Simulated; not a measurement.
Born–Oppenheimer molecular dynamics of a periodic cell of 15 atoms, Ba₂Ag₃Sn₂S₈ (host BaAg2SnS4, host structure I222, one Ag atom removed). It starts from an unrelaxed structure (largest force component 0.91 eV/Å).

Method: DFT PBE-D3(BJ), scalar-relativistic, plane waves, PAW. Settings: accuracy low, cutoff 420 eV, k mesh 1x1x1, fermi-dirac smearing 0.05 eV, no spin polarisation.

```yaml
ensemble: NVT, Nosé–Hoover chain
time_step: 2 fs
steps_asked: 260
set_temperature: 700 K
thermostat: time constant 200 fs, chain length 5
seed: 841095
```

Frames 2 fs apart, positions in Å, forces in eV/Å.

Velocities at 120.0 fs (Å/ps):

```
Ba 0.25 1.06 0.72
Ag 0.50 -0.53 -0.52
Sn -0.33 0.18 -2.64
S 0.60 -1.17 -1.91
S 1.13 -1.15 6.92
S -4.47 4.06 -0.27
S -2.77 0.97 3.39
Ba -1.26 -0.17 -2.63
Ag 2.83 -0.43 2.52
Ag -3.35 -1.91 -1.14
Sn -2.07 -1.04 0.23
S 0.32 2.36 1.04
S 7.29 5.03 -0.56
S 8.08 2.21 3.51
S 3.08 -3.29 2.10
```

```xyz
15
Lattice="6.8473 0.0000 0.0000 0.0000 7.2401 0.0000 0.0000 0.0000 8.2459" Properties=species:S:1:pos:R:3:forces:R:3 time_fs=120.0 energy_less_start_eV=0.536 T=460
Ba 0.078 0.190 -0.153 -0.26 -0.50 0.71
Ag 3.397 0.004 2.515 0.05 0.20 0.09
Sn -0.068 -0.014 4.073 0.32 -0.35 1.20
S 1.350 5.798 5.515 0.01 -0.01 -0.05
S 2.288 5.273 1.231 -0.53 -0.25 0.23
S 1.341 1.348 2.869 0.82 0.70 -0.92
S 2.067 2.203 6.969 -0.25 0.48 -0.58
Ba 3.243 3.784 4.002 0.23 -0.41 0.11
Ag 0.080 3.598 7.075 0.41 -0.08 -0.16
Ag 3.434 -0.316 5.679 -0.34 0.22 -0.28
Sn 3.518 3.613 0.039 0.64 -0.06 0.30
S 4.730 1.986 1.419 -0.18 0.64 -0.20
S 5.262 1.142 5.485 0.07 0.87 0.39
S 5.045 5.000 6.915 -0.48 -0.62 0.13
S 5.436 5.893 2.765 -0.51 -0.83 -0.97
15
Lattice="6.8473 0.0000 0.0000 0.0000 7.2401 0.0000 0.0000 0.0000 8.2459" Properties=species:S:1:pos:R:3:forces:R:3 time_fs=122.0 energy_less_start_eV=0.544 T=459
Ba 0.079 0.193 -0.152 -0.27 -0.52 0.72
Ag 3.398 0.003 2.514 0.05 0.23 0.09
Sn -0.069 -0.014 4.067 0.35 -0.35 1.26
S 1.351 5.796 5.511 -0.03 0.00 -0.05
S 2.290 5.271 1.245 -0.53 -0.26 0.17
S 1.333 1.357 2.868 0.89 0.68 -0.95
S 2.061 2.205 6.975 -0.20 0.44 -0.61
Ba 3.240 3.784 3.997 0.24 -0.42 0.13
Ag 0.086 3.597 7.080 0.39 -0.06 -0.16
Ag 3.427 -0.320 5.676 -0.14 0.34 -0.28
Sn 3.514 3.611 0.040 0.71 0.03 0.30
S 4.731 1.991 1.421 -0.18 0.61 -0.19
S 5.277 1.152 5.484 -0.11 0.75 0.42
S 5.061 5.004 6.922 -0.60 -0.64 0.16
S 5.442 5.886 2.768 -0.57 -0.83 -1.00
15
Lattice="6.8473 0.0000 0.0000 0.0000 7.2401 0.0000 0.0000 0.0000 8.2459" Properties=species:S:1:pos:R:3:forces:R:3 time_fs=124.0 energy_less_start_eV=0.553 T=456
Ba 0.079 0.194 -0.150 -0.27 -0.53 0.73
Ag 3.399 0.002 2.513 0.05 0.25 0.08
Sn -0.069 -0.014 4.063 0.38 -0.34 1.29
S 1.352 5.794 5.507 -0.07 0.00 -0.05
S 2.292 5.268 1.259 -0.53 -0.27 0.12
S 1.326 1.366 2.866 0.92 0.64 -0.95
S 2.055 2.208 6.981 -0.15 0.40 -0.64
Ba 3.238 3.784 3.992 0.25 -0.42 0.16
Ag 0.091 3.596 7.085 0.36 -0.04 -0.16
Ag 3.420 -0.323 5.674 0.06 0.45 -0.28
Sn 3.510 3.609 0.041 0.77 0.13 0.30
S 4.731 1.997 1.422 -0.18 0.57 -0.19
S 5.291 1.164 5.484 -0.27 0.63 0.43
S 5.077 5.007 6.929 -0.72 -0.66 0.18
S 5.447 5.878 2.771 -0.61 -0.81 -1.01
15
Lattice="6.8473 0.0000 0.0000 0.0000 7.2401 0.0000 0.0000 0.0000 8.2459" Properties=species:S:1:pos:R:3:forces:R:3 time_fs=126.0 energy_less_start_eV=0.562 T=454
Ba 0.079 0.196 -0.148 -0.28 -0.54 0.73
Ag 3.400 0.001 2.512 0.05 0.27 0.08
Sn -0.069 -0.014 4.059 0.40 -0.32 1.30
S 1.353 5.791 5.503 -0.11 0.01 -0.05
S 2.292 5.265 1.274 -0.52 -0.28 0.05
S 1.319 1.376 2.863 0.94 0.58 -0.94
S 2.049 2.211 6.986 -0.08 0.35 -0.67
Ba 3.235 3.783 3.986 0.26 -0.43 0.18
Ag 0.097 3.595 7.090 0.32 -0.01 -0.15
Ag 3.413 -0.327 5.672 0.23 0.56 -0.28
Sn 3.507 3.607 0.041 0.82 0.22 0.30
S 4.731 2.004 1.424 -0.17 0.53 -0.18
S 5.306 1.176 5.484 -0.41 0.51 0.43
S 5.091 5.010 6.937 -0.82 -0.67 0.19
S 5.452 5.869 2.772 -0.63 -0.77 -1.00
15
Lattice="6.8473 0.0000 0.0000 0.0000 7.2401 0.0000 0.0000 0.0000 8.2459" Properties=species:S:1:pos:R:3:forces:R:3 time_fs=128.0 energy_less_start_eV=0.571 T=451
Ba 0.080 0.198 -0.146 -0.28 -0.55 0.74
Ag 3.401 0.000 2.511 0.05 0.28 0.07
Sn -0.070 -0.014 4.055 0.41 -0.30 1.28
S 1.354 5.789 5.499 -0.16 0.01 -0.05
S 2.292 5.261 1.288 -0.51 -0.29 -0.01
S 1.314 1.387 2.858 0.93 0.50 -0.91
S 2.043 2.215 6.990 -0.01 0.30 -0.69
Ba 3.233 3.782 3.981 0.27 -0.44 0.21
Ag 0.104 3.595 7.094 0.28 0.02 -0.15
Ag 3.406 -0.330 5.669 0.40 0.65 -0.28
Sn 3.503 3.605 0.042 0.86 0.31 0.30
S 4.731 2.011 1.425 -0.16 0.48 -0.16
S 5.319 1.189 5.484 -0.53 0.39 0.41
S 5.104 5.012 6.944 -0.92 -0.67 0.20
S 5.456 5.859 2.772 -0.63 -0.71 -0.97
15
Lattice="6.8473 0.0000 0.0000 0.0000 7.2401 0.0000 0.0000 0.0000 8.2459" Properties=species:S:1:pos:R:3:forces:R:3 time_fs=130.0 energy_less_start_eV=0.580 T=448
Ba 0.080 0.199 -0.144 -0.29 -0.56 0.74
Ag 3.402 -0.001 2.510 0.06 0.30 0.06
Sn -0.070 -0.014 4.051 0.42 -0.27 1.24
S 1.355 5.787 5.495 -0.20 0.01 -0.05
S 2.292 5.258 1.303 -0.51 -0.29 -0.08
S 1.310 1.399 2.853 0.90 0.41 -0.87
S 2.036 2.219 6.994 0.06 0.25 -0.71
Ba 3.231 3.781 3.976 0.28 -0.45 0.24
Ag 0.110 3.594 7.099 0.22 0.05 -0.15
Ag 3.400 -0.333 5.666 0.54 0.73 -0.27
Sn 3.501 3.603 0.043 0.88 0.40 0.30
S 4.731 2.019 1.426 -0.14 0.43 -0.14
S 5.333 1.202 5.486 -0.62 0.28 0.39
S 5.117 5.013 6.953 -1.00 -0.66 0.21
S 5.459 5.848 2.771 -0.61 -0.62 -0.92
15
Lattice="6.8473 0.0000 0.0000 0.0000 7.2401 0.0000 0.0000 0.0000 8.2459" Properties=species:S:1:pos:R:3:forces:R:3 time_fs=132.0 energy_less_start_eV=0.590 T=446
Ba 0.080 0.201 -0.141 -0.29 -0.57 0.75
Ag 3.403 -0.001 2.509 0.06 0.31 0.05
Sn -0.070 -0.014 4.048 0.42 -0.23 1.18
S 1.355 5.784 5.490 -0.24 0.02 -0.05
S 2.291 5.253 1.317 -0.50 -0.29 -0.15
S 1.307 1.411 2.846 0.85 0.30 -0.81
S 2.030 2.223 6.996 0.14 0.20 -0.72
Ba 3.229 3.780 3.971 0.29 -0.46 0.27
Ag 0.116 3.593 7.104 0.16 0.09 -0.14
Ag 3.393 -0.336 5.663 0.67 0.80 -0.26
Sn 3.498 3.601 0.044 0.90 0.47 0.30
S 4.730 2.027 1.427 -0.12 0.37 -0.12
S 5.345 1.216 5.487 -0.69 0.17 0.36
S 5.128 5.013 6.961 -1.08 -0.65 0.21
S 5.461 5.836 2.769 -0.58 -0.52 -0.85
15
Lattice="6.8473 0.0000 0.0000 0.0000 7.2401 0.0000 0.0000 0.0000 8.2459" Properties=species:S:1:pos:R:3:forces:R:3 time_fs=134.0 energy_less_start_eV=0.600 T=442
Ba 0.080 0.202 -0.138 -0.29 -0.57 0.75
Ag 3.404 -0.002 2.508 0.07 0.31 0.04
Sn -0.070 -0.014 4.045 0.41 -0.20 1.10
S 1.356 5.782 5.486 -0.28 0.02 -0.05
S 2.289 5.249 1.331 -0.49 -0.29 -0.22
S 1.305 1.423 2.838 0.79 0.18 -0.75
S 2.024 2.228 6.998 0.23 0.14 -0.73
Ba 3.227 3.779 3.966 0.30 -0.47 0.30
Ag 0.123 3.592 7.109 0.09 0.13 -0.14
Ag 3.387 -0.339 5.660 0.79 0.86 -0.26
Sn 3.495 3.599 0.045 0.90 0.55 0.29
S 4.730 2.036 1.428 -0.10 0.31 -0.10
S 5.357 1.230 5.489 -0.74 0.07 0.31
S 5.138 5.012 6.970 -1.14 -0.63 0.21
S 5.462 5.824 2.765 -0.53 -0.40 -0.78
15
Lattice="6.8473 0.0000 0.0000 0.0000 7.2401 0.0000 0.0000 0.0000 8.2459" Properties=species:S:1:pos:R:3:forces:R:3 time_fs=136.0 energy_less_start_eV=0.612 T=438
Ba 0.080 0.203 -0.135 -0.29 -0.57 0.75
Ag 3.405 -0.002 2.507 0.07 0.32 0.03
Sn -0.069 -0.015 4.043 0.39 -0.16 1.01
S 1.355 5.780 5.482 -0.32 0.02 -0.05
S 2.286 5.244 1.346 -0.48 -0.29 -0.29
S 1.304 1.436 2.829 0.72 0.05 -0.67
S 2.018 2.232 6.998 0.32 0.08 -0.73
Ba 3.224 3.778 3.961 0.31 -0.49 0.34
Ag 0.129 3.591 7.114 0.01 0.18 -0.13
Ag 3.381 -0.341 5.657 0.89 0.92 -0.25
Sn 3.493 3.598 0.046 0.89 0.62 0.28
S 4.729 2.045 1.429 -0.08 0.24 -0.08
S 5.368 1.245 5.492 -0.78 -0.04 0.26
S 5.146 5.011 6.978 -1.19 -0.62 0.20
S 5.463 5.811 2.761 -0.47 -0.27 -0.69
15
Lattice="6.8473 0.0000 0.0000 0.0000 7.2401 0.0000 0.0000 0.0000 8.2459" Properties=species:S:1:pos:R:3:forces:R:3 time_fs=138.0 energy_less_start_eV=0.627 T=433
Ba 0.080 0.203 -0.132 -0.29 -0.57 0.75
Ag 3.406 -0.002 2.506 0.08 0.32 0.02
Sn -0.069 -0.015 4.041 0.36 -0.11 0.91
S 1.355 5.777 5.477 -0.35 0.03 -0.04
S 2.284 5.239 1.359 -0.47 -0.28 -0.36
S 1.304 1.449 2.820 0.64 -0.09 -0.59
S 2.013 2.237 6.998 0.42 0.02 -0.73
Ba 3.223 3.776 3.956 0.32 -0.50 0.37
Ag 0.136 3.590 7.118 -0.07 0.23 -0.12
Ag 3.376 -0.343 5.654 0.97 0.96 -0.24
Sn 3.491 3.597 0.048 0.87 0.68 0.27
S 4.728 2.055 1.429 -0.05 0.17 -0.05
S 5.378 1.259 5.494 -0.80 -0.14 0.21
S 5.154 5.008 6.987 -1.22 -0.59 0.19
S 5.464 5.798 2.756 -0.40 -0.13 -0.59
15
Lattice="6.8473 0.0000 0.0000 0.0000 7.2401 0.0000 0.0000 0.0000 8.2459" Properties=species:S:1:pos:R:3:forces:R:3 time_fs=140.0 energy_less_start_eV=0.644 T=426
Ba 0.079 0.204 -0.129 -0.29 -0.57 0.74
Ag 3.408 -0.002 2.506 0.08 0.32 0.01
Sn -0.068 -0.015 4.039 0.33 -0.07 0.81
S 1.354 5.775 5.473 -0.38 0.04 -0.04
S 2.280 5.233 1.373 -0.46 -0.26 -0.42
S 1.304 1.461 2.810 0.55 -0.22 -0.51
S 2.008 2.242 6.997 0.52 -0.04 -0.73
Ba 3.221 3.775 3.952 0.33 -0.51 0.41
Ag 0.142 3.590 7.123 -0.17 0.29 -0.12
Ag 3.370 -0.344 5.651 1.04 1.00 -0.22
Sn 3.490 3.596 0.049 0.84 0.73 0.25
S 4.727 2.064 1.430 -0.01 0.10 -0.02
S 5.387 1.273 5.497 -0.80 -0.24 0.15
S 5.159 5.005 6.997 -1.25 -0.56 0.18
S 5.463 5.784 2.750 -0.33 0.01 -0.49
15
Lattice="6.8473 0.0000 0.0000 0.0000 7.2401 0.0000 0.0000 0.0000 8.2459" Properties=species:S:1:pos:R:3:forces:R:3 time_fs=142.0 energy_less_start_eV=0.664 T=417
Ba 0.079 0.205 -0.125 -0.29 -0.57 0.74
Ag 3.409 -0.002 2.505 0.08 0.32 0.00
Sn -0.068 -0.016 4.038 0.29 -0.02 0.71
S 1.353 5.773 5.468 -0.40 0.04 -0.03
S 2.276 5.227 1.386 -0.45 -0.24 -0.49
S 1.306 1.474 2.799 0.47 -0.35 -0.42
S 2.003 2.247 6.995 0.62 -0.10 -0.72
Ba 3.219 3.773 3.947 0.35 -0.52 0.45
Ag 0.149 3.589 7.128 -0.26 0.34 -0.11
Ag 3.365 -0.346 5.647 1.10 1.03 -0.21
Sn 3.488 3.595 0.050 0.80 0.78 0.23
S 4.726 2.074 1.430 0.02 0.02 0.01
S 5.395 1.287 5.501 -0.80 -0.34 0.08
S 5.164 5.002 7.007 -1.26 -0.53 0.16
S 5.463 5.771 2.744 -0.26 0.16 -0.39
```

Of the whole run (520 fs, mean temperature of the second half 597 K): The conserved energy stayed within 0.13 meV per atom of its start (net change 0.094 meV per atom), so the integration is sound. The mean temperature of the second half is 15 % below the set value. A run of 0.52 ps of so small a system gives no equilibrium averages. Limits of this set-up: coarse k mesh, odd electron count without spin, low accuracy level.

Run time: 12 min on 1 thread of Arm Neoverse V1, with other jobs on the host, peak memory 0.52 GiB.
